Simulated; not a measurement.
# Hf3Re: a trial structure relaxed, part 3 of 3

Aim: relax Hf3Re from this start, Na3As type (P6_3/mmc, No. 194), and see where it ends.

DFT PBE, scalar-relativistic, plane waves, PAW.

### 4 Relaxing cell and atoms


Contents of input.yaml:

```yaml
crystal:
  lattice:
    - [4.8045213177, 0.0, 0.0]
    - [-2.4022606589, 4.1608375142, 0.0]
    - [0.0, 0.0, 8.4284987602]
  atoms:
    - { symbol: Hf, position: [0.0, 0.0, 0.25] }
    - { symbol: Hf, position: [0.0, 0.0, 0.75] }
    - { symbol: Hf, position: [0.3333333333, 0.6666666667, 0.5747850908] }
    - { symbol: Hf, position: [0.6666666667, 0.3333333333, 0.0747850908] }
    - { symbol: Hf, position: [0.3333333333, 0.6666666667, 0.9252149092] }
    - { symbol: Hf, position: [0.6666666667, 0.3333333333, 0.4252149092] }
    - { symbol: Re, position: [0.3333333333, 0.6666666667, 0.25] }
    - { symbol: Re, position: [0.6666666667, 0.3333333333, 0.75] }
basis:
  ecutwfc: 420
kpoints:
  mp_grid: { grid: [12, 12, 6] }
hamiltonian:
  xc: pbe
scf:
  occupations: { method: gaussian, width: 0.1 }
output:
  forces: true
  stress: true
  eigenvalues: true
  write_density: true
  write_potential: true
  elf: true
  volumetric_format: npy
relax:
  adjacent_minimum: "off"
  f_tol: 0.01
  max_steps: 80
  cell: { stress_tol: 0.05 }
```

On the command line:

```
> dft run input.yaml --threads 1 --pin off --max-ram 2560MiB --backend cpu --events-out ev --progress --plain --runs-dir out
```

Log:

```text
Warning: RAYON_NUM_THREADS=1 ignored (pool sized by the plan → 1); use --threads N
Engine: dft, x86_64-unknown-linux-gnu
Pseudopotentials: kind: paw
Pseudopotential: Hf, paw, valence charge 26, recommended cutoff 420 eV (normal), Hf.paw
Pseudopotential: Re, paw, valence charge 15, recommended cutoff 420 eV (normal), Re.paw
Functional definition: PBE
  parameter kappa = 0.804
  parameter beta = 0.06672455060314922
  exchange = pbe_x(kappa = kappa, mu = beta*pi^2/3)
  correlation = pbe_c(beta = beta)
Crystal: 8 atoms, lattice volume = 168.493 Å³
Basis set: ecut = 420 eV, 3269 PW (Γ), exchange–correlation on 72×72×120 points (8 copies of the dense FFT grid, shifted against one another)
Bands: 112, of which v1, the nominal top of the filled ones, is band 93 counted from 1 (92 counted from 0)
Symmetry: 24 space group operations
Space group: P63/mmc (ITA 194), of the structure as read, at distance tolerance 5.5e-5 Å
k-points: 76 of 864
Non-local potential: Hf, projectors of the file, l = 0: 3, l = 1: 2, l = 2: 2, l = 3: 3
Non-local potential: Re, projectors of the file, l = 0: 3, l = 1: 2, l = 2: 2, l = 3: 1
PAW form: soft (Blöchl's): semilocal exchange-correlation on the pseudo side does not see the compensation charge
PAW one-centre angular grid: Hf, 590 points (default); XC on 64 Gauss nodes
PAW one-centre angular grid: Re, 590 points (default); XC on 64 Gauss nodes
Initial density: superposition of atomic densities (neutral atoms: chi_scale 0, normalization atom), corrected by the library's trained network
Initial wavefunctions: pseudopotential atomic-orbital guess
Functional: x = pbe(κ = 0.804, μ = 0.2195149727645171), c = pbe(β = 0.06672455060314922)
SCF iter   1: F=—  HF=-116063.976209 eV  |F-HF|=—  |Δ(HF+E_count)|=         —  Δρ=7.01e-3  dr2=1.44e-1  ethr=1.77e-3  ⟨swp⟩=4.7  Hψ=24914  notcnv=0  defer=39
preconditioner: auto → Kerker (q_TF=auto, 2.774 Å⁻¹)  [metal: Δε(μ)=0.008 eV  Ē_g=16.165 eV  σ=0.100 eV  W_gap=0.04  n_scr=66 (ndim 8)  ℏωp=36.0 eV  f_vac=0.000  D(μ)=10.71/eV (n_scr^D=122)]
SCF iter   2: F=—  HF=-116063.965308 eV  |F-HF|=—  |Δ(HF+E_count)|=   1.09e-2  Δρ=4.06e-3  dr2=4.76e-2  ethr=7.74e-5  ⟨swp⟩=1.3  Hψ=9847  notcnv=0  defer=136
SCF iter   3: F=—  HF=-116063.960061 eV  |F-HF|=—  |Δ(HF+E_count)|=   5.25e-3  Δρ=7.08e-4  dr2=1.42e-3  ethr=2.56e-5  ⟨swp⟩=2.0  Hψ=9131  notcnv=0  defer=136
SCF iter   4: F=—  HF=-116063.959556 eV  |F-HF|=—  |Δ(HF+E_count)|=   5.05e-4  Δρ=4.87e-4  dr2=5.51e-4  ethr=7.64e-7  ⟨swp⟩=2.0  Hψ=14485  notcnv=0  defer=136
SCF iter   5: F=—  HF=-116063.959402 eV  |F-HF|=—  |Δ(HF+E_count)|=   1.54e-4  Δρ=2.32e-4  dr2=1.54e-4  ethr=2.96e-7  ⟨swp⟩=2.0  Hψ=10018  notcnv=0  defer=136
SCF iter   6: F=—  HF=-116063.959380 eV  |F-HF|=—  |Δ(HF+E_count)|=   2.20e-5  Δρ=5.91e-5  dr2=1.27e-5  ethr=8.28e-8  ⟨swp⟩=2.3  Hψ=13962  notcnv=0  defer=136
SCF iter   7: F=—  HF=-116063.959202 eV  |F-HF|=—  |Δ(HF+E_count)|=   1.78e-4  Δρ=2.37e-5  dr2=1.62e-6  ethr=6.80e-9  ⟨swp⟩=2.0  Hψ=12407  notcnv=0  defer=138
SCF iter   8: F=—  HF=-116063.959200 eV  |F-HF|=—  |Δ(HF+E_count)|=   2.01e-6  Δρ=8.54e-6  dr2=1.39e-7  ethr=8.72e-10  ⟨swp⟩=2.3  Hψ=14738  notcnv=0  defer=139
SCF iter   9: F=-116063.959200 eV  HF=-116063.959200 eV  |F-HF|=1.68e-8  |Δ(HF+E_count)|=   3.72e-8  Δρ=3.20e-6  dr2=1.42e-8  ethr=5.38e-11  ⟨swp⟩=14.1  Hψ=68113  notcnv=0
SCF 1 converged in 9 iterations: F = -116063.959200 eV  dr2 = 1.42e-8
relax step   1: F+E_penalty+E_count = -116063.95919976 eV  Δ(F+E_penalty+E_count) = +0.000e0 eV  max|allowed force component| = 1.043e-1 eV/Å  Δτ_max = 0.0000 Å  P = +0.161 GPa  Ω = 168.493 Å³  (9 SCF iters, dr2 threshold 1.00e-7 eV, accepted)
[... 14 lines left out ...]
relax step   2: F+E_penalty+E_count = -116063.95545811 eV  Δ(F+E_penalty+E_count) = +3.742e-3 eV  max|allowed force component| = 2.288e-1 eV/Å  Δτ_max = 0.0225 Å  P = -0.464 GPa  Ω = 169.071 Å³  energy of the carried Pulay correction = -2.442e-4 eV  (7 SCF iters, dr2 threshold 6.80e-7 eV, rejected (line search))
[... 16 lines left out ...]
relax step   3: F+E_penalty+E_count = -116063.96314903 eV  Δ(F+E_penalty+E_count) = -3.949e-3 eV  max|allowed force component| = 1.621e-3 eV/Å  Δτ_max = 0.0072 Å  P = +0.001 GPa  Ω = 168.614 Å³  energy of the carried Pulay correction = -5.149e-5 eV  (10 SCF iters, accepted)
[... 12 lines left out ...]
relax step   4: F+E_penalty+E_count = -116063.96357508 eV  Δ(F+E_penalty+E_count) = -4.261e-4 eV  max|allowed force component| = 1.361e-2 eV/Å  Δτ_max = 0.0009 Å  P = -0.011 GPa  Ω = 168.610 Å³  energy of the carried Pulay correction = -4.950e-5 eV  (6 SCF iters, dr2 threshold 1.40e-7 eV, accepted)
[... 10 lines left out ...]
relax step   5: F+E_penalty+E_count = -116063.96365231 eV  Δ(F+E_penalty+E_count) = -7.722e-5 eV  max|allowed force component| = 4.834e-4 eV/Å  Δτ_max = 0.0011 Å  P = -0.018 GPa  Ω = 168.618 Å³  energy of the carried Pulay correction = -5.321e-5 eV  (6 SCF iters, dr2 threshold 1.75e-8 eV, accepted)
[... 17 lines left out ...]
relax step   6: F+E_penalty+E_count = -116063.96370107 eV  Δ(F+E_penalty+E_count) = -4.876e-5 eV  max|allowed force component| = 5.244e-4 eV/Å  Δτ_max = 0.0000 Å  P = -0.019 GPa  Ω = 168.618 Å³  stress off target by 2.85e-2 GPa  SCF on the basis re-selected at this cell (its energy is not comparable with the rows above)  (9 SCF iters)
basis re-selected at this cell: Δ(F+E_penalty+E_count) = -4.876e-5 eV, ΔP = -0.000 GPa vs the last step (what re-selecting the basis moved, of the pressure what is left beyond the Pulay correction that the steps carried, after the strain that the cell walked since its last selection, with what the two solves' SCF thresholds leave and, on support functions, any second-order correction that the steps lacked; it is no measure of the basis error at this ecutwfc). This SCF's stress stands 2.85e-2 GPa from its target on what of the cell is left free (relax.cell.stress_tol is 5.00e-2 GPa) and its largest allowed force component is 5.24e-4 eV/Å (relax.f_tol is 1.00e-2 eV/Å): within both
SCF converged after 9 iterations
Free energy (F): -116063.963701 eV
Harris-Foulkes:  -116063.963701 eV  (|F-HF|=2.91e-11)
Internal energy: -116063.907271 eV  (E = F + TS)
E sigma→0 (E₀):  -116063.935486 eV
Entropy (-TS):   -0.056430 eV (-7.054 meV/atom)
Fermi energy:    19.685813 eV
--- Per-component energies (eV) ---
  E_band       = -47.359947
  E_kinetic    = 3624.024441
  E_local      = -33259.355270  (includes V_loc(G=0)·N_el)
  E_nonlocal   = -7364.571336
  E_hartree    = 15457.101134
  E_xc         = -2607.084833
  E_vxc        = -2203.461116  (∫ρ·V_xc dr)
  E_paw        = -58886.594288  (= ΣΔE_a)
  E_vpaw       = 8241.801223  (= ΣTr[D̂ρ^β])
  E_aug_tail   = -0.000157  (compensation charges beyond the density's cutoff)
  E_ewald      = -33027.426961
  E_smearing   = -0.056430  (= −TS)
  E_closure    = -0.000000  (closes the sum)
  Σ components = -116063.963701   (vs F -116063.963701, Δ=0.00e0)
--- Forces (eV/Å), atoms counted from 1 ---
  atom   1  Hf    -0.00000000     0.00000000     0.00000000
  atom   2  Hf     0.00000000    -0.00000000     0.00000000
  atom   3  Hf    -0.00000000     0.00000000     0.00052439
  atom   4  Hf     0.00000000    -0.00000000     0.00052439
  atom   5  Hf    -0.00000000     0.00000000    -0.00052439
  atom   6  Hf     0.00000000    -0.00000000    -0.00052439
  atom   7  Re     0.00000000    -0.00000000     0.00000000
  atom   8  Re    -0.00000000     0.00000000     0.00000000
  max |Σ_I F_I| component: 1.88e-17 eV/Å
--- Stress (GPa, compression-positive) ---
       -0.013765      -0.000000       0.000000
        0.000000      -0.013765       0.000000
        0.000000       0.000000      -0.028459
  P = ⅓ Tr σ = -0.0187 GPa (-0.187 kbar)
--- Band table (eV; the first three rows and the last of 76) ---
  k-point 0: bands = ["-59.5849", "-59.5848", "-42.1042", "-42.1023", "-41.9607", "-41.9373", "-41.9145", "-41.8889", "-21.5141", "-21.5141", "-21.5134", "-21.5134", "-21.4674", "-21.4633", "-10.9371", "-10.9371", "-10.8712", "-10.8601", "-10.8592", "-10.8388", "-10.8388", "-10.7967", "-10.7703", "-10.7703", "-10.6247", "-10.6247", "-10.4635", "-10.4635", "-10.4222", "-10.4222", "-10.3931", "-10.3048", "7.9060", "7.9094", "7.9109", "7.9109", "7.9135", "7.9135", "7.9287", "7.9287", "7.9294", "7.9294", "7.9600", "7.9603", "7.9672", "7.9687", "8.0570", "8.0613", "8.0655", "8.0677", "8.0850", "8.0875", "8.0875", "8.0902", "8.0902", "8.0936", "8.0954", "8.0995", "8.1000", "8.1000", "8.1004", "8.1042", "8.1042", "8.1051", "8.1069", "8.1069", "8.1137", "8.1137", "8.1261", "8.1261", "8.1314", "8.1424", "8.1424", "8.1516", "12.1992", "14.3606", "15.6758", "16.5304", "16.8999", "16.8999", "17.3269", "17.3269", "17.3321", "17.3321", "17.6344", "17.6344", "17.7680", "18.4473", "18.4473", "18.5831", "19.2439", "19.2439", "19.9149", "20.2946", "20.2946", "20.5512", "20.5512", "21.0630", "21.0630", "21.7539", "21.7539", "22.7566", "22.8114", "22.9159", "22.9735", "22.9735", "23.8476", "23.8476", "24.0446", "24.3120", "24.3120", "24.7054"]
[... 3 lines left out ...]
--- Relaxed structure (5 steps of the walk, 4 accepted, 1 SCFs on fresh bases) ---
  F+E_penalty+E_count = -116063.96370107 eV   max|allowed force component| = 5.244e-4 eV/Å   (the final SCF, on the basis selected at the relaxed cell)
  cell:  # Å, volume = 168.6185 Å³
    - [4.820767005759893, 2.8965285168244982e-11, 0.0]
    - [-2.410383502905031, 4.1749066926994285, 0.0]
    - [0.0, 0.0, 8.37803592656443]
  atoms:
    - { symbol: Hf, position: [2.429768343179075e-34, 3.172593553908681e-34, 0.24999999999999994] }
    - { symbol: Hf, position: [-2.8249514352751733e-34, -3.4618870705914963e-34, 0.75] }
    - { symbol: Hf, position: [0.33333333333333326, 0.6666666666666664, 0.5756110221868564] }
    - { symbol: Hf, position: [0.6666666666666665, 0.33333333333333326, 0.0756110221868565] }
    - { symbol: Hf, position: [0.33333333333333326, 0.6666666666666664, 0.9243889778131434] }
    - { symbol: Hf, position: [0.6666666666666665, 0.33333333333333326, 0.42438897781314344] }
    - { symbol: Re, position: [0.33333333333333326, 0.6666666666666664, 0.24999999999999994] }
    - { symbol: Re, position: [0.6666666666666665, 0.33333333333333326, 0.75] }
```

It took 14 min on 1 thread of Intel Xeon Platinum 8259CL at 2.50GHz (Skylake/Cascade Lake), shared host; peak memory 1.2 GiB.

Step by step:

| step | energy from step 1 (eV/cell) | largest force component (eV/Å) | pressure (GPa) | volume (Å³) |
| --- | --- | --- | --- | --- |
| 1 | 0.0000 | 0.1043 | 0.16 | 168.49 |
| 2 | 0.0037 | 0.2288 | -0.46 | 169.07 |
| 3 | -0.0039 | 0.0016 | 0.00 | 168.61 |
| 4 | -0.0044 | 0.0136 | -0.01 | 168.61 |
| 5 | -0.0045 | 0.0005 | -0.02 | 168.62 |
| 6 | -0.0045 | 0.0005 | -0.02 | 168.62 |

Step 1 is the start. Step 6 repeats the geometry before it on a plane-wave basis chosen anew for that cell, so its energy need not be comparable with the rows above. Step 2 was tried and not accepted.

|  | before | after | change |
| --- | --- | --- | --- |
| a (Å) | 4.805 | 4.821 | +0.3 % |
| b (Å) | 4.805 | 4.821 | +0.3 % |
| c (Å) | 8.428 | 8.378 | -0.6 % |
| volume (Å³/atom) | 21.06 | 21.08 | +0.1 % |
| shortest distance (Å) | 2.737 | 2.728 | -0.3 % |
| space group (0.01 Å) | P6_3/mmc | P6_3/mmc | same |

The run keeps the 24 symmetry operations of the start, so it could not have lowered the symmetry.

Density in a lattice plane of the grid's cell (edges 4.82 and 8.38 Å, at 0.333 of the third edge), which holds Hf and Re.

Ten even steps from '0' (0.12 e/Å³) to '9' (26.54 e/Å³):
```
00000000000000
00000000000000
00000000000000
00000000121000
00000000222100
00000000121000
00000000000000
00000000000000
00000000000000
00000000021000
00000000498200
00000000498200
00000000122000
00000000000000
00000000000000
00000000000000
00000000122000
00000000498200
00000000498200
00000000021000
```
Columns run along the first of these edges and rows up along the second, over one cell in 14 and 20 even steps from the bottom left corner. Atoms in the plane (fractional): Hf at (0.67, 0.08), Hf at (0.67, 0.42), Re at (0.67, 0.75).

ELF in the same plane.

Ten even steps from '0' (0.11) to '9' (0.84):
```
30001331111123
41002564333456
52113542354225
53124523788623
53124525846833
53124523788623
52113542354225
41002564333456
30001331111123
21001101688400
34444105999930
46666305999830
55455411688402
53334541011024
53224553100146
53334541011024
55455411688402
46666305999830
34444105999930
21001101688400
```
Columns run along the first of these edges and rows up along the second, over one cell in 14 and 20 even steps from the bottom left corner. Atoms in the plane (fractional): Hf at (0.67, 0.08), Hf at (0.67, 0.42), Re at (0.67, 0.75).

Both are smooth fields of the valence electrons: close to the nuclei they are not physical.

The highest ELF values outside the cores: 0.60 between the atoms, 1.9 Å from Re.

### 5 Results

This closing draws on all 3 parts. Changes of volume or cell count from the first structure of part 1.

Formation energies count from the elements, computed with the same settings in runs not shown here.

| quantity | value |
| --- | --- |
| cell | a = 4.821 Å, b = 4.821 Å, c = 8.378 Å, α = 90.00°, β = 90.00°, γ = 120.00° |
| space group | P6_3/mmc (No. 194) |
| volume | 21.08 Å³/atom |
| gap on the mesh | none (metal) |
| formation energy from the elements | +0.048 eV/atom |

The space group stayed P6_3/mmc, and from the first guess the volume went from 21.13 to 21.08 Å³/atom. The formation energy of +0.05 eV/atom is positive, so the elements lie lower than this structure; another structure of the compound can lie lower. The runs treat Hf, Re without spin-orbit coupling.
